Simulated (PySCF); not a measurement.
**C3H5BCl2 (SMILES C=CCB(Cl)Cl) at 6 levels**

We compute a comparison of 6 runs (HF/STO-3G, HF/def2-SVP, TPSSh/3-21G, B3LYP/6-31G*, PBE/pcseg-1, PBE0/def2-SVP) of C3H5BCl2. The job is set up through a Python script.

The calculation is run with PySCF 2.14.0.

### Step 1. The structure to begin with

The species is C3H5BCl2 (11 atoms), meant as a singlet with charge 0. As SMILES, `C=CCB(Cl)Cl`. The shape is that of a PBE0-D4/def2-TZVP optimisation. This is one conformer, not always the lowest.

Bond lengths: C1–C2 1.326 Å, C2–C3 1.502 Å, C3–B4 1.564 Å, B4–Cl5 1.746 Å, B4–Cl6 1.750 Å, C1–H7 1.083 Å, C1–H8 1.085 Å, C2–H9 1.087 Å, C3–H10 1.095 Å, C3–H11 1.091 Å. Some angles: C1–C2–C3 124.6°, C2–C3–B4 107.4°, C3–B4–Cl5 121.3°, C3–B4–Cl6 120.5°, Cl5–B4–Cl6 118.2°, C1–C2–H9 119.4°, C3–C2–H9 115.9°, C2–C1–H7 121.2°, C2–C1–H8 121.6°, C2–C3–H10 109.7°.

### Step 2. Energy and forces at HF/STO-3G (run 1)

input.py

```python
from pyscf import gto

mol = gto.M(
    atom='''
C   -1.225600  -1.102500   0.789100
C   -0.698900  -0.484100  -0.258800
C    0.764500  -0.189800  -0.429700
B    0.962600   1.344900  -0.203000
Cl   1.601400   1.965600   1.299000
Cl   0.483100   2.493000  -1.434300
H   -2.293400  -1.269300   0.864900
H   -0.608300  -1.468200   1.603500
H   -1.351600  -0.123500  -1.050000
H    1.078600  -0.454800  -1.444800
H    1.352800  -0.768200   0.284800
''',
    max_memory=1860,
    charge=0,
    basis='sto-3g',
    verbose=4,
)

myscf = mol.RHF()
myscf.conv_tol = 1e-10
myscf.kernel()
if not myscf.converged:
    myscf = myscf.newton().run(myscf.mo_coeff, myscf.mo_occ)

e_tot = myscf.e_tot
print('E(%s) = %.9f' % ('HF', e_tot))
grad = myscf.nuc_grad_method().kernel()
dip = myscf.dip_moment()
pop, q = myscf.mulliken_pop()
```

On the command line:

```console
OMP_NUM_THREADS=1 python input.py
```

What it wrote:

```text
PySCF version 2.14.0

[... 65 lines left out ...]
converged SCF energy = -1048.71190088229
[... 12 lines left out ...]
Dipole moment(X, Y, Z, Debye): -0.25711, -1.98698, -0.30232
[... 16 lines left out ...]
pop of  3 B 1s            1.99012
pop of  3 B 2s            0.89807
pop of  3 B 2px           0.33374
pop of  3 B 2py           0.77356
pop of  3 B 2pz           0.55230
pop of  4 Cl 1s           1.99996
pop of  4 Cl 2s           1.99869
pop of  4 Cl 3s           1.96097
pop of  4 Cl 2px          1.99711
pop of  4 Cl 2py          1.99826
pop of  4 Cl 2pz          1.99209
pop of  4 Cl 3px          1.81730
pop of  4 Cl 3py          1.90291
pop of  4 Cl 3pz          1.53545
pop of  5 Cl 1s           1.99996
pop of  5 Cl 2s           1.99870
pop of  5 Cl 3s           1.96120
pop of  5 Cl 2px          1.99770
pop of  5 Cl 2py          1.99540
pop of  5 Cl 2pz          1.99444
pop of  5 Cl 3px          1.85222
pop of  5 Cl 3py          1.73487
pop of  5 Cl 3pz          1.67310
pop of  6 H 1s            0.93154
pop of  7 H 1s            0.93540
pop of  8 H 1s            0.93341
pop of  9 H 1s            0.91848
pop of  10 H 1s           0.92088
 ** Mulliken atomic charges  **
charge of    0C =     -0.12966
charge of    1C =     -0.05380
charge of    2C =     -0.21869
charge of    3B =      0.45221
charge of    4Cl =     -0.20275
charge of    5Cl =     -0.20759
charge of    6H =      0.06846
charge of    7H =      0.06460
charge of    8H =      0.06659
charge of    9H =      0.08152
charge of   10H =      0.07912
```

It took 8.1 s on 1 thread of Intel Xeon at 2.50GHz (Skylake/Cascade Lake), shared host; peak memory 0.12 GiB.

### Step 3. Energy and gradient at HF/def2-SVP (run 2)

calc.py

```python
import pyscf.grad
from pyscf import gto

mol = gto.M(
    atom='''
C       -1.225600      -1.102500       0.789100
C       -0.698900      -0.484100      -0.258800
C        0.764500      -0.189800      -0.429700
B        0.962600       1.344900      -0.203000
Cl       1.601400       1.965600       1.299000
Cl       0.483100       2.493000      -1.434300
H       -2.293400      -1.269300       0.864900
H       -0.608300      -1.468200       1.603500
H       -1.351600      -0.123500      -1.050000
H        1.078600      -0.454800      -1.444800
H        1.352800      -0.768200       0.284800
''',
    basis='def2-svp',
    verbose=3,
    max_memory=1860,
)

hf = mol.RHF()
hf.conv_tol = 1e-10
hf.kernel()
if not hf.converged:
    hf = hf.newton().run(hf.mo_coeff, hf.mo_occ)

energy = hf.e_tot
print('E(%s) = %.9f' % ('HF', energy))
grad = hf.Gradients().kernel()
hf.analyze()
```

On the command line:

```console
OMP_NUM_THREADS=1 python calc.py
```

What it wrote:

```text
converged SCF energy = -1059.88051423064
[... 16 lines left out ...]
MO #7   energy= -10.5642295843498  occ= 2
[... 9 lines left out ...]
MO #17  energy= -1.07111613140072  occ= 2
[... 9 lines left out ...]
MO #27  energy= -0.499274567997399 occ= 2
[... 9 lines left out ...]
MO #37  energy= 0.253475945778664  occ= 0
[... 9 lines left out ...]
MO #47  energy= 0.568454159024638  occ= 0
[... 9 lines left out ...]
MO #57  energy= 0.856011605437342  occ= 0
[... 9 lines left out ...]
MO #67  energy= 1.01571270166079   occ= 0
[... 9 lines left out ...]
MO #77  energy= 1.27461009781905   occ= 0
[... 9 lines left out ...]
MO #87  energy= 1.71806955856595   occ= 0
[... 9 lines left out ...]
MO #97  energy= 2.08571496627865   occ= 0
[... 9 lines left out ...]
MO #107 energy= 2.69620593558971   occ= 0
[... 9 lines left out ...]
MO #117 energy= 3.66900948562584   occ= 0
[... 12 lines left out ...]
Dipole moment(X, Y, Z, Debye): -0.10028, -1.36321, -0.25568
```

Run time: 36 s. Hardware: 1 thread of Intel Xeon at 2.50GHz (Skylake/Cascade Lake), shared host; peak memory 0.3 GiB.

Runs 3 to 5 aren't shown in full; the table further down has their settings and results.

### Step 4. Energy and forces at PBE0/def2-SVP (run 6)

calc.py: that of step 3 with these lines changed.

```diff
@@ -1,3 +1,2 @@
-import pyscf.grad
-from pyscf import gto
+from pyscf import gto, dft
 
@@ -17,16 +16,19 @@
 ''',
-    basis='def2-svp',
     verbose=3,
     max_memory=1860,
+    charge=0,
+    basis='def2-svp',
 )
 
-hf = mol.RHF()
-hf.conv_tol = 1e-10
-hf.kernel()
-if not hf.converged:
-    hf = hf.newton().run(hf.mo_coeff, hf.mo_occ)
+ks = dft.RKS(mol, xc='pbe0')
+ks.grids.level = 5
+ks.conv_tol = 1e-10
+ks.kernel()
+if not ks.converged:
+    ks = ks.newton().run(ks.mo_coeff, ks.mo_occ)
 
-energy = hf.e_tot
-print('E(%s) = %.9f' % ('HF', energy))
-grad = hf.Gradients().kernel()
-hf.analyze()
+e_final = ks.e_tot
+print('E(%s) = %.9f' % ('PBE0', e_final))
+grad = ks.nuc_grad_method().kernel()
+dip = ks.dip_moment()
+pop, q = ks.mulliken_pop()
```

On the command line:

```console
OMP_NUM_THREADS=1 python calc.py
```

What it wrote:

```text
converged SCF energy = -1061.77595356248
[... 9 lines left out ...]
Dipole moment(X, Y, Z, Debye): -0.07942, -1.12513, -0.23777
[... 90 lines left out ...]
pop of  5 Cl 3dz^2        0.00453
pop of  5 Cl 3dxz         0.00344
pop of  5 Cl 3dx2-y2      0.00299
pop of  6 H 1s            0.74243
pop of  6 H 2s            0.17921
pop of  6 H 2px           0.01518
pop of  6 H 2py           0.00516
pop of  6 H 2pz           0.00444
pop of  7 H 1s            0.74222
pop of  7 H 2s            0.18825
pop of  7 H 2px           0.00789
pop of  7 H 2py           0.00611
pop of  7 H 2pz           0.01069
pop of  8 H 1s            0.74609
pop of  8 H 2s            0.18281
pop of  8 H 2px           0.00753
pop of  8 H 2py           0.00560
pop of  8 H 2pz           0.01017
pop of  9 H 1s            0.73339
pop of  9 H 2s            0.16719
pop of  9 H 2px           0.00524
pop of  9 H 2py           0.00683
pop of  9 H 2pz           0.01353
pop of  10 H 1s           0.73921
pop of  10 H 2s           0.18046
pop of  10 H 2px          0.00717
pop of  10 H 2py          0.00854
pop of  10 H 2pz          0.00922
 ** Mulliken atomic charges  **
charge of    0C =     -0.06063
charge of    1C =     -0.16792
charge of    2C =     -0.01053
charge of    3B =      0.08794
charge of    4Cl =     -0.05512
charge of    5Cl =     -0.06919
charge of    6H =      0.05357
charge of    7H =      0.04485
charge of    8H =      0.04780
charge of    9H =      0.07382
charge of   10H =      0.05541
```

Run time: 1.8 min. Hardware: 1 thread of Intel Xeon at 2.50GHz (Skylake/Cascade Lake), shared host; peak memory 1.2 GiB.

### Step 5. The series

| run | level | integration grid | energy (Eh) | dipole moment (D) | HOMO energy (eV) | LUMO energy (eV) | wall time |
| --- | --- | --- | --- | --- | --- | --- | --- |
| 1 | HF/STO-3G | – | -1048.711901 | 2.03 | -8.80 | 5.16 | 8.1 s |
| 2 | HF/def2-SVP | – | -1059.880514 | 1.39 | -10.05 | 2.69 | 36 s |
| 3 | TPSSh/3-21G | 5 | -1057.465408 | 1.80 | -6.94 | -1.89 | 89 s |
| 4 | B3LYP/6-31G* (spherical functions) | 5 | -1062.630882 | 1.44 | -7.10 | -1.38 | 1.8 min |
| 5 | PBE/pcseg-1 | 5 | -1062.006997 | 1.34 | -6.51 | -2.41 | 2.5 min |
| 6 | PBE0/def2-SVP | 5 | -1061.775954 | 1.15 | -7.50 | -1.17 | 1.8 min |

### Step 6. Results

```
                       quantity           value
            run 6: total energy  -1061.77595 Eh
           run 6: dipole moment          1.15 D
             run 6: HOMO energy        -7.50 eV
             run 6: LUMO energy        -1.17 eV
           run 6: HOMO–LUMO gap         6.33 eV
run 6: largest force on an atom      0.401 eV/Å
```

The dipole moment (its size) runs from 1.15 D (PBE0/def2-SVP) to 2.03 D (HF/STO-3G). The two ends differ in method and basis. The HOMO–LUMO gap runs from 4.10 eV (PBE/pcseg-1) to 13.96 eV (HF/STO-3G). Totals of different functionals can't be ranked against each other. In run 1 the basis is minimal, so the values are rough. All runs together took 8.4 min, the longest 2.5 min.
